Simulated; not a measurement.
# Zr2PdS3: a trial structure relaxed, part 3 of 3

Where does this trial cell of Zr2PdS3 go when cell and atoms are let free?

DFT PBE, scalar-relativistic, plane waves, PAW. The steps go on from the part before.

## Step 5: Spin check on a coarse mesh

File input.yaml:

```yaml
crystal:
  lattice:
    - [5.1136107231, 0.0, 0.0]
    - [-2.5568053615, 4.4285167912, 0.0]
    - [0.0, 0.0, 7.5702792956]
  atoms:
    - { symbol: Zr, position: [0.0, 0.0, 0.3294558859] }
    - { symbol: Zr, position: [0.0, 0.0, 0.6705441141] }
    - { symbol: Pd, position: [0.0, 0.0, 0.0], spin: 1.0 }
    - { symbol: S, position: [0.5, 0.0, 0.5] }
    - { symbol: S, position: [0.0, 0.5, 0.5] }
    - { symbol: S, position: [0.5, 0.5, 0.5] }
basis:
  ecutwfc: 420
kpoints:
  mp_grid: { grid: [6, 6, 2] }
hamiltonian:
  xc: pbe
scf:
  occupations: { method: gaussian, width: 0.1 }
  lower_state_search: "off"
output:
  forces: true
  stress: true
  eigenvalues: true
  populations: true
magnetization:
  spin_polarized: true
```

The run is started by

```sh
> dft run input.yaml --threads 1 --pin off --max-ram 2560MiB --backend cpu --events-out ev --progress --plain --runs-dir out
```

Standard output, shortened:

```text
[...]
SCF converged after 18 iterations
Magnetization: 0.0000 μB (30.0000 up, 30.0000 down)
Absolute magnetization: 0.0000 μB (∫|ρ↑−ρ↓|, with the PAW one-centre terms)
Spin contamination: 0.0000 ħ² per cell (⟨S²⟩ above its minimum at these occupations)
[...]
        0.000000       0.973095       0.000000
        0.000000       0.000000      -1.638720
  P = ⅓ Tr σ = 0.1025 GPa (1.025 kbar)
--- Band table (eV; the first three rows and the last of 28) ---
[...]
--- Löwdin populations: 6 sites ---
  site symbol       q [e]    m [muB]
     0     Zr     11.7790     0.0000
     1     Zr     11.7790     0.0000
     2     Pd     17.2222    -0.0000
     3      S      6.1893     0.0000
     4      S      6.1893     0.0000
     5      S      6.1893     0.0000
  spilling = 0.010864 (of n_electrons = 60.000000)
```

Run time: 25 s. Hardware: 1 thread of Arm Neoverse V1, shared host; peak memory 0.5 GiB.

Per atom:

```
atom  Löwdin electrons
 Zr1             11.78
 Zr2             11.78
 Pd3             17.22
  S4              6.19
  S5              6.19
  S6              6.19
```

The Löwdin counts miss 0.65 of the 60 electrons, which the atomic orbitals do not span, so they are no charges.

The same cell is solved with trial moments on Pd. The largest site moment that stays is 0.00 μB and the cell's total 0.00 μB. The workflow keeps spin only above 0.25 μB on a site, so the next run goes without spin.

## Step 6: Relaxation on the finer mesh

The end of the coarse run is made exact in the group found at a tolerance of 0.06 Å and reduced to its primitive cell.

File input.yaml:

```yaml
crystal:
  lattice:
    - [5.1136107231, 0.0, 0.0]
    - [-2.5568053615, 4.4285167912, 0.0]
    - [0.0, 0.0, 7.5702792956]
  atoms:
    - { symbol: Zr, position: [0.0, 0.0, 0.3294558859] }
    - { symbol: Zr, position: [0.0, 0.0, 0.6705441141] }
    - { symbol: Pd, position: [0.0, 0.0, 0.0] }
    - { symbol: S, position: [0.5, 0.0, 0.5] }
    - { symbol: S, position: [0.0, 0.5, 0.5] }
    - { symbol: S, position: [0.5, 0.5, 0.5] }
basis:
  ecutwfc: 420
kpoints:
  mp_grid: { grid: [12, 12, 6] }
hamiltonian:
  xc: pbe
scf:
  occupations: { method: gaussian, width: 0.1 }
output:
  forces: true
  stress: true
  eigenvalues: true
  write_density: true
  write_potential: true
  elf: true
  volumetric_format: npy
relax:
  adjacent_minimum: "off"
  f_tol: 0.01
  max_steps: 80
  cell: { stress_tol: 0.05 }
```

The run is started by

```sh
> dft run input.yaml --threads 1 --pin off --max-ram 2560MiB --backend cpu --events-out ev --progress --plain --runs-dir out
```

Standard output:

```text
Warning: RAYON_NUM_THREADS=1 ignored (pool sized by the plan → 1); use --threads N
Engine: dft, aarch64-unknown-linux-gnu
Pseudopotentials: kind: paw
Pseudopotential: Zr, paw, valence charge 12, recommended cutoff 420 eV (normal), Zr.paw
Pseudopotential: Pd, paw, valence charge 18, recommended cutoff 420 eV (normal), Pd.paw
Pseudopotential: S, paw, valence charge 6, recommended cutoff 420 eV (normal), S.paw
Functional definition: PBE
  parameter kappa = 0.804
  parameter beta = 0.06672455060314922
  exchange = pbe_x(kappa = kappa, mu = beta*pi^2/3)
  correlation = pbe_c(beta = beta)
Crystal: 6 atoms, lattice volume = 171.434 Å³
Basis set: ecut = 420 eV, 3379 PW (Γ), exchange–correlation on 72×72×108 points (8 copies of the dense FFT grid, shifted against one another)
Bands: 36, of which v1, the nominal top of the filled ones, is band 30 counted from 1 (29 counted from 0)
Symmetry: 24 space group operations
Space group: P6/mmm (ITA 191), of the structure as read, at distance tolerance 5.6e-5 Å
k-points: 76 of 864
Non-local potential: Zr, projectors of the file, l = 0: 3, l = 1: 2, l = 2: 2, l = 3: 2
Non-local potential: Pd, projectors of the file, l = 0: 2, l = 1: 2, l = 2: 2, l = 3: 1
Non-local potential: S, projectors of the file, l = 0: 2, l = 1: 2, l = 2: 2
PAW form: soft (Blöchl's): semilocal exchange-correlation on the pseudo side does not see the compensation charge
PAW one-centre angular grid: Zr, 590 points (default); XC on 64 Gauss nodes
PAW one-centre angular grid: Pd, 590 points (default); XC on 64 Gauss nodes
PAW one-centre angular grid: S, 110 points (default); XC on 64 Gauss nodes
Initial density: superposition of atomic densities (neutral atoms: chi_scale 0, normalization atom), corrected by the library's trained network
Initial wavefunctions: pseudopotential atomic-orbital guess
Functional: x = pbe(κ = 0.804, μ = 0.2195149727645171), c = pbe(β = 0.06672455060314922)
SCF iter   1: F=—  HF=-18044.830608 eV  |F-HF|=—  |Δ(HF+E_count)|=         —  Δρ=9.94e-3  dr2=5.73e-1  ethr=1.77e-3  ⟨swp⟩=6.3  Hψ=10588  notcnv=0
preconditioner: auto → LDOS  [metal: Δε(μ)=0.003 eV  Ē_g=6.153 eV  σ=0.100 eV  W_gap=0.02  n_scr=34 (ndim 8)  ℏωp=17.0 eV  f_vac=0.198  D(μ)=3.95/eV (n_scr^D=22)  β→1.0]
SCF iter   2: F=—  HF=-18044.711427 eV  |F-HF|=—  |Δ(HF+E_count)|=   1.19e-1  Δρ=7.29e-3  dr2=9.40e-2  ethr=9.54e-4  ⟨swp⟩=3.4  Hψ=5695  notcnv=0  defer=76
SCF iter   3: F=—  HF=-18044.712433 eV  |F-HF|=—  |Δ(HF+E_count)|=   1.01e-3  Δρ=6.59e-3  dr2=8.49e-2  ethr=1.57e-4  ⟨swp⟩=2.1  Hψ=5321  notcnv=0  defer=76
SCF iter   4: F=—  HF=-18044.697417 eV  |F-HF|=—  |Δ(HF+E_count)|=   1.50e-2  Δρ=2.42e-3  dr2=1.27e-2  ethr=1.41e-4  ⟨swp⟩=2.0  Hψ=3425  notcnv=0  defer=75
SCF iter   5: F=—  HF=-18044.694790 eV  |F-HF|=—  |Δ(HF+E_count)|=   2.63e-3  Δρ=5.79e-4  dr2=6.83e-4  ethr=2.11e-5  ⟨swp⟩=2.0  Hψ=3788  notcnv=0  defer=75
SCF iter   6: F=—  HF=-18044.694689 eV  |F-HF|=—  |Δ(HF+E_count)|=   1.01e-4  Δρ=9.15e-5  dr2=2.68e-5  ethr=1.14e-6  ⟨swp⟩=2.0  Hψ=4703  notcnv=0  defer=75
SCF iter   7: F=—  HF=-18044.694710 eV  |F-HF|=—  |Δ(HF+E_count)|=   2.11e-5  Δρ=3.16e-5  dr2=1.88e-6  ethr=4.46e-8  ⟨swp⟩=2.0  Hψ=3843  notcnv=0  defer=75
SCF iter   8: F=-18044.694710 eV  HF=-18044.694710 eV  |F-HF|=1.17e-8  |Δ(HF+E_count)|=   6.68e-8  Δρ=3.09e-6  dr2=1.90e-8  ethr=1.67e-10  ⟨swp⟩=13.6  Hψ=23073  notcnv=0
SCF 1 converged in 8 iterations: F = -18044.694710 eV  dr2 = 1.90e-8
relax step   1: F+E_penalty+E_count = -18044.69471036 eV  Δ(F+E_penalty+E_count) = +0.000e0 eV  max|allowed force component| = 7.742e-2 eV/Å  Δτ_max = 0.0000 Å  P = +0.195 GPa  Ω = 171.434 Å³  (8 SCF iters, dr2 threshold 1.00e-7 eV, accepted)
Crystal: 6 atoms, lattice volume = 172.116 Å³
Initial density: handed on by an earlier stage of this run
Initial wavefunctions: those handed on with the density
iter 1 solved again at ethr=8.42e-6 eV; its pass at ethr=3.10e-3 eV (dr2=5.05e-3 eV) is discarded
SCF iter   1: F=—  HF=-18044.696026 eV  |F-HF|=—  |Δ(HF+E_count)|=         —  Δρ=9.06e-4  dr2=5.05e-3  ethr=8.42e-6  ⟨swp⟩=1.1  Hψ=10510  notcnv=0
preconditioner: auto → LDOS  [metal: Δε(μ)=0.004 eV  Ē_g=6.065 eV  σ=0.100 eV  W_gap=0.02  n_scr=34 (ndim 8)  ℏωp=17.0 eV  f_vac=0.190  D(μ)=4.54/eV (n_scr^D=34)  β→1.0]
SCF iter   2: F=—  HF=-18044.695156 eV  |F-HF|=—  |Δ(HF+E_count)|=   8.70e-4  Δρ=3.04e-4  dr2=1.80e-4  ethr=8.41e-6  ⟨swp⟩=2.0  Hψ=3560  notcnv=0
SCF iter   3: F=—  HF=-18044.695203 eV  |F-HF|=—  |Δ(HF+E_count)|=   4.68e-5  Δρ=2.31e-4  dr2=1.48e-4  ethr=3.00e-7  ⟨swp⟩=2.1  Hψ=4613  notcnv=0
SCF iter   4: F=—  HF=-18044.695164 eV  |F-HF|=—  |Δ(HF+E_count)|=   3.91e-5  Δρ=9.40e-5  dr2=1.78e-5  ethr=2.46e-7  ⟨swp⟩=2.0  Hψ=4561  notcnv=0
SCF iter   5: F=—  HF=-18044.695162 eV  |F-HF|=—  |Δ(HF+E_count)|=   1.54e-6  Δρ=2.19e-5  dr2=9.76e-7  ethr=2.97e-8  ⟨swp⟩=2.0  Hψ=3503  notcnv=0
SCF iter   6: F=-18044.695163 eV  HF=-18044.695163 eV  |F-HF|=1.60e-8  |Δ(HF+E_count)|=   1.88e-7  Δρ=5.49e-6  dr2=6.34e-8  ethr=6.24e-10  ⟨swp⟩=11.3  Hψ=21153  notcnv=0
SCF 2 converged in 6 iterations: F = -18044.695163 eV  dr2 = 6.34e-8
relax step   2: F+E_penalty+E_count = -18044.69516261 eV  Δ(F+E_penalty+E_count) = -4.523e-4 eV  max|allowed force component| = 3.729e-2 eV/Å  Δτ_max = 0.0047 Å  P = -0.047 GPa  Ω = 172.116 Å³  energy of the carried Pulay correction = -7.744e-5 eV  (6 SCF iters, dr2 threshold 3.75e-7 eV, accepted)
Crystal: 6 atoms, lattice volume = 172.007 Å³
iter 1 solved again at ethr=7.46e-7 eV; its pass at ethr=3.10e-3 eV (dr2=4.47e-4 eV) is discarded
SCF iter   1: F=—  HF=-18044.695334 eV  |F-HF|=—  |Δ(HF+E_count)|=         —  Δρ=2.62e-4  dr2=4.58e-4  ethr=7.46e-7  ⟨swp⟩=2.1  Hψ=11286  notcnv=0
preconditioner: auto → LDOS  [metal: Δε(μ)=0.006 eV  Ē_g=6.052 eV  σ=0.100 eV  W_gap=0.03  n_scr=34 (ndim 8)  ℏωp=17.0 eV  f_vac=0.190  D(μ)=4.64/eV (n_scr^D=34)  β→1.0]
SCF iter   2: F=—  HF=-18044.695258 eV  |F-HF|=—  |Δ(HF+E_count)|=   7.65e-5  Δρ=1.03e-4  dr2=2.53e-5  ethr=7.46e-7  ⟨swp⟩=2.0  Hψ=3682  notcnv=0
SCF iter   3: F=—  HF=-18044.695290 eV  |F-HF|=—  |Δ(HF+E_count)|=   3.25e-5  Δρ=9.73e-5  dr2=2.44e-5  ethr=4.21e-8  ⟨swp⟩=2.0  Hψ=4674  notcnv=0
SCF iter   4: F=—  HF=-18044.695284 eV  |F-HF|=—  |Δ(HF+E_count)|=   6.54e-6  Δρ=2.94e-5  dr2=1.81e-6  ethr=4.07e-8  ⟨swp⟩=2.0  Hψ=4498  notcnv=0
SCF iter   5: F=-18044.695284 eV  HF=-18044.695284 eV  |F-HF|=9.92e-9  |Δ(HF+E_count)|=   1.26e-7  Δρ=6.32e-6  dr2=7.40e-8  ethr=1.45e-10  ⟨swp⟩=8.4  Hψ=20626  notcnv=0
SCF 3 converged in 5 iterations: F = -18044.695284 eV  dr2 = 7.40e-8
relax step   3: F+E_penalty+E_count = -18044.69528380 eV  Δ(F+E_penalty+E_count) = -1.212e-4 eV  max|allowed force component| = 4.017e-3 eV/Å  Δτ_max = 0.0015 Å  P = +0.006 GPa  Ω = 172.007 Å³  energy of the carried Pulay correction = -6.516e-5 eV  (5 SCF iters, dr2 threshold 8.69e-8 eV, accepted)
Initial wavefunctions: pseudopotential atomic-orbital guess (no wavefunctions were taken with the density)
iter 1 solved again at ethr=2.91e-7 eV; its pass at ethr=3.10e-3 eV (dr2=1.75e-4 eV) is discarded
SCF iter   1: F=—  HF=-18044.695273 eV  |F-HF|=—  |Δ(HF+E_count)|=         —  Δρ=2.22e-5  dr2=9.13e-8  ethr=2.91e-7  ⟨swp⟩=4.0  Hψ=19411  notcnv=0
eigensolver tolerance schedule: the retry pair's looser diagonalisation over-reported the residual by 1915.22 of it (diagonalisation noise at 0.22 of the residual, at the tolerance the schedule requests for it); recorded, not acted on — ethr = c·dr2/N_el stays at c = 1.0e-1
preconditioner: auto → LDOS  [metal: Δε(μ)=0.005 eV  Ē_g=6.056 eV  σ=0.100 eV  W_gap=0.03  n_scr=34 (ndim 8)  ℏωp=17.0 eV  f_vac=0.190  D(μ)=4.62/eV (n_scr^D=34)  β→1.0]
SCF iter   2: F=—  HF=-18044.695345 eV  |F-HF|=—  |Δ(HF+E_count)|=   7.16e-5  Δρ=4.38e-6  dr2=3.70e-8  ethr=1.52e-10  ⟨swp⟩=3.1  Hψ=6624  notcnv=0
SCF iter   3: F=—  HF=-18044.695345 eV  |F-HF|=—  |Δ(HF+E_count)|=   2.28e-8  Δρ=3.03e-6  dr2=1.67e-8  ethr=6.16e-11  ⟨swp⟩=2.0  Hψ=4991  notcnv=0
SCF iter   4: F=—  HF=-18044.695345 eV  |F-HF|=—  |Δ(HF+E_count)|=  8.91e-10  Δρ=8.46e-7  dr2=9.07e-10  ethr=2.78e-11  ⟨swp⟩=2.0  Hψ=3470  notcnv=0
SCF iter   5: F=—  HF=-18044.695345 eV  |F-HF|=—  |Δ(HF+E_count)|=   1.73e-8  Δρ=3.10e-7  dr2=1.08e-10  ethr=1.51e-12  ⟨swp⟩=2.0  Hψ=4478  notcnv=0
SCF iter   6: F=-18044.695345 eV  HF=-18044.695345 eV  |F-HF|=1.56e-10  |Δ(HF+E_count)|=   4.96e-9  Δρ=6.54e-8  dr2=5.80e-12  ethr=1.00e-12  ⟨swp⟩=7.3  Hψ=13601  notcnv=0
SCF 4 converged in 6 iterations: F = -18044.695345 eV  dr2 = 5.80e-12
relax step   4: F+E_penalty+E_count = -18044.69534492 eV  Δ(F+E_penalty+E_count) = -6.112e-5 eV  max|allowed force component| = 3.943e-3 eV/Å  Δτ_max = 0.0000 Å  P = +0.006 GPa  Ω = 172.007 Å³  stress off target by 1.29e-2 GPa  SCF on the basis re-selected at this cell (its energy is not comparable with the rows above)  (6 SCF iters)
basis re-selected at this cell: Δ(F+E_penalty+E_count) = -6.112e-5 eV, ΔP = -0.000 GPa vs the last step (what re-selecting the basis moved, of the pressure what is left beyond the Pulay correction that the steps carried, after the strain that the cell walked since its last selection, with what the two solves' SCF thresholds leave and, on support functions, any second-order correction that the steps lacked; it is no measure of the basis error at this ecutwfc). This SCF's stress stands 1.29e-2 GPa from its target on what of the cell is left free (relax.cell.stress_tol is 5.00e-2 GPa) and its largest allowed force component is 3.94e-3 eV/Å (relax.f_tol is 1.00e-2 eV/Å): within both
SCF converged after 6 iterations
Free energy (F): -18044.695345 eV
Harris-Foulkes:  -18044.695345 eV  (|F-HF|=1.56e-10)
Internal energy: -18044.672254 eV  (E = F + TS)
E sigma→0 (E₀):  -18044.683799 eV
Entropy (-TS):   -0.023091 eV (-3.849 meV/atom)
Fermi energy:    6.919942 eV
--- Per-component energies (eV) ---
  E_band       = -767.712197
  E_kinetic    = 1502.644325
  E_local      = -6421.540708  (includes V_loc(G=0)·N_el)
  E_nonlocal   = 466.330172
  E_hartree    = 2523.197247
  E_xc         = -781.275496
  E_vxc        = -852.935407  (∫ρ·V_xc dr)
  E_paw        = -11460.873810  (= ΣΔE_a)
  E_vpaw       = -508.605187  (= ΣTr[D̂ρ^β])
  E_aug_tail   = 0.000256  (compensation charges beyond the density's cutoff)
  E_ewald      = -3873.154239
  E_smearing   = -0.023091  (= −TS)
  E_closure    = 0.000000  (closes the sum)
  Σ components = -18044.695345   (vs F -18044.695345, Δ=0.00e0)
--- Forces (eV/Å), atoms counted from 1 ---
  atom   1  Zr    -0.00000000    -0.00000000     0.00394323
  atom   2  Zr     0.00000000     0.00000000    -0.00394323
  atom   3  Pd    -0.00000000    -0.00000000     0.00000000
  atom   4  S     -0.00000000     0.00000000     0.00000000
  atom   5  S      0.00000000    -0.00000000    -0.00000000
  atom   6  S     -0.00000000    -0.00000000     0.00000000
  max |Σ_I F_I| component: 2.68e-29 eV/Å
--- Stress (GPa, compression-positive) ---
        0.012931      -0.000000      -0.000000
       -0.000000       0.012931       0.000000
       -0.000000       0.000000      -0.006644
  P = ⅓ Tr σ = 0.0064 GPa (0.064 kbar)
--- Band table (eV; the first three rows and the last of 76) ---
  k-point 0: bands = ["-77.0427", "-43.3986", "-43.1245", "-42.8055", "-42.5530", "-42.5530", "-21.6627", "-21.2543", "-21.2543", "-21.0476", "-21.0476", "-20.2303", "-9.4489", "-5.3674", "-5.3674", "-1.3510", "-0.0615", "-0.0615", "0.8504", "2.7337", "3.9057", "3.9057", "4.0345", "4.0345", "5.1856", "5.1856", "5.2404", "7.3216", "7.3288", "7.3288", "7.5601", "7.9453", "7.9453", "8.9978", "9.1070", "9.7290"]
  k-point 1: bands = ["-77.0427", "-43.4120", "-43.0956", "-42.8211", "-42.5530", "-42.5530", "-21.6520", "-21.2546", "-21.2546", "-21.0473", "-21.0473", "-20.2432", "-9.4486", "-5.3674", "-5.3674", "-1.3509", "-0.0649", "-0.0649", "0.8422", "2.8942", "3.8968", "3.8968", "4.0290", "4.0290", "5.2030", "5.2030", "5.3269", "6.9499", "7.4572", "7.4572", "7.5601", "7.9287", "7.9287", "8.2464", "9.5362", "9.5362"]
  k-point 2: bands = ["-77.0427", "-43.4343", "-43.0309", "-42.8638", "-42.5530", "-42.5530", "-21.6301", "-21.2552", "-21.2552", "-21.0466", "-21.0466", "-20.2697", "-9.4480", "-5.3674", "-5.3674", "-1.3509", "-0.0715", "-0.0715", "0.8262", "3.3053", "3.8796", "3.8796", "4.0186", "4.0186", "5.2376", "5.2376", "5.5179", "6.1498", "7.5601", "7.6275", "7.8152", "7.8152", "7.8956", "7.8956", "8.9962", "8.9962"]
  k-point 75: bands = ["-77.0427", "-43.4438", "-42.9817", "-42.9032", "-42.5530", "-42.5530", "-21.6150", "-21.2657", "-21.2657", "-21.0497", "-21.0497", "-20.2829", "-7.9657", "-7.9657", "-5.7060", "1.0828", "1.0828", "1.5582", "2.5156", "2.5156", "3.6070", "3.7988", "3.7988", "3.9228", "4.9360", "4.9360", "5.2259", "5.2259", "5.8774", "6.7188", "6.8067", "7.1652", "7.1652", "7.8051", "7.8051", "7.9518"]
--- Relaxed structure (3 steps of the walk, 3 accepted, 1 SCFs on fresh bases) ---
  F+E_penalty+E_count = -18044.69534492 eV   max|allowed force component| = 3.943e-3 eV/Å   (the final SCF, on the basis selected at the relaxed cell)
  cell:  # Å, volume = 172.0075 Å³
    - [5.121142905179402, -2.8909963798988767e-11, 0.0]
    - [-2.560571452564665, 4.43503985231026, 0.0]
    - [0.0, 0.0, 7.573260698951297]
  atoms:
    - { symbol: Zr, position: [-3.234580379458885e-35, -2.3971954027205582e-35, 0.32904025492826383] }
    - { symbol: Zr, position: [-1.3838144682445782e-35, -1.1967101459235607e-35, 0.6709597450717361] }
    - { symbol: Pd, position: [5.22819452593527e-36, 1.0570310437440855e-36, -9.547883507333427e-21] }
    - { symbol: S, position: [0.49999999999999994, 0.0, 0.5] }
    - { symbol: S, position: [-2.7755575615628914e-17, 0.5000000000000001, 0.5] }
    - { symbol: S, position: [0.5, 0.5, 0.5] }
```

Run time: 2.1 min. Hardware: 1 thread of Arm Neoverse V1, shared host; peak memory 0.65 GiB.

The steps of the relaxation:

| step | energy from step 1 (eV/cell) | largest force component (eV/Å) | pressure (GPa) | volume (Å³) |
| --- | --- | --- | --- | --- |
| 1 | 0.0000 | 0.0774 | 0.20 | 171.43 |
| 2 | -0.0005 | 0.0373 | -0.05 | 172.12 |
| 3 | -0.0006 | 0.0040 | 0.01 | 172.01 |
| 4 | -0.0006 | 0.0039 | 0.01 | 172.01 |

Step 1 is the start. Step 4 repeats the geometry before it on a plane-wave basis chosen anew for that cell, so its energy need not be comparable with the rows above.

|  | before | after | change |
| --- | --- | --- | --- |
| a (Å) | 5.114 | 5.121 | +0.1 % |
| b (Å) | 5.114 | 5.121 | +0.1 % |
| c (Å) | 7.570 | 7.573 | 0.0 % |
| volume (Å³/atom) | 28.57 | 28.67 | +0.3 % |
| shortest distance (Å) | 2.494 | 2.492 | -0.1 % |
| space group (0.01 Å) | P6/mmm | P6/mmm | same |

The run keeps the 24 symmetry operations of the start, so it could not have lowered the symmetry.

Density in a lattice plane of the grid's cell (edges 5.12 and 7.57 Å, at 0.000 of the third edge), which holds Zr and Pd and S.

Ten even steps from '0' (0.00 e/Å³) to '9' (14.05 e/Å³):
```
7520000000000025
2100000000000001
0000000000000000
0000000000000000
2100000000000001
2210000000000012
2210000000000012
2200000000000002
0000000000000000
0000000000000000
0000000000000000
2200000000000002
2210000000000012
2210000000000012
2100000000000001
0000000000000000
0000000000000000
2100000000000001
7520000000000025
9830000000000038
```
Columns run along the first of these edges and rows up along the second, over one cell in 16 and 20 even steps from the bottom left corner. Atoms in the plane (fractional): Zr at (1.00, 0.33), Zr at (1.00, 0.67), Pd at (0.00, 1.00), S at (0.50, 0.50).

ELF in the same plane.

Ten even steps from '0' (0.02) to '9' (0.90):
```
5553221000122355
5432321000123234
2233321000123332
5421100000001124
8862000111000268
2684013666310486
1684138999831486
8862279999972268
6521489757984125
3333588202885333
6521489757984125
8862279999972268
1684138999831486
2684013666310486
8862000111000268
5421100000001124
2233321000123332
5432321000123234
5553221000122355
2454221000122454
```
Columns run along the first of these edges and rows up along the second, over one cell in 16 and 20 even steps from the bottom left corner. Atoms in the plane (fractional): Zr at (1.00, 0.33), Zr at (1.00, 0.67), Pd at (0.00, 1.00), S at (0.50, 0.50).

Both are smooth fields of the valence electrons: close to the nuclei they are not physical.

The highest ELF values outside the cores: 0.91 beside S, off the lines to its neighbours, 0.8 Å from S.

## Step 7: Results

The summary covers parts 1 to 3. Changes of volume or cell count from the first structure of part 1.

| quantity | value |
| --- | --- |
| symmetry at the end (tolerance 0.05 Å) | space group P6/mmm (No. 191) |
| conventional cell | a = 5.121 Å, b = 5.121 Å, c = 7.573 Å, α = 90.00°, β = 90.00°, γ = 120.00° |
| volume | 28.67 Å³/atom |
| energy over the elements | +0.34 eV/atom |
| gap on the mesh | none (metal) |

**Reading.** The space group P6/mmm (No. 191) is kept, and the volume per atom grows by 27.2 % from the first guess. With a positive formation energy it can't be a ground state. No finished test with a distortion of lower symmetry is shown, so the end may be a saddle point. Other magnetic orders were not searched.
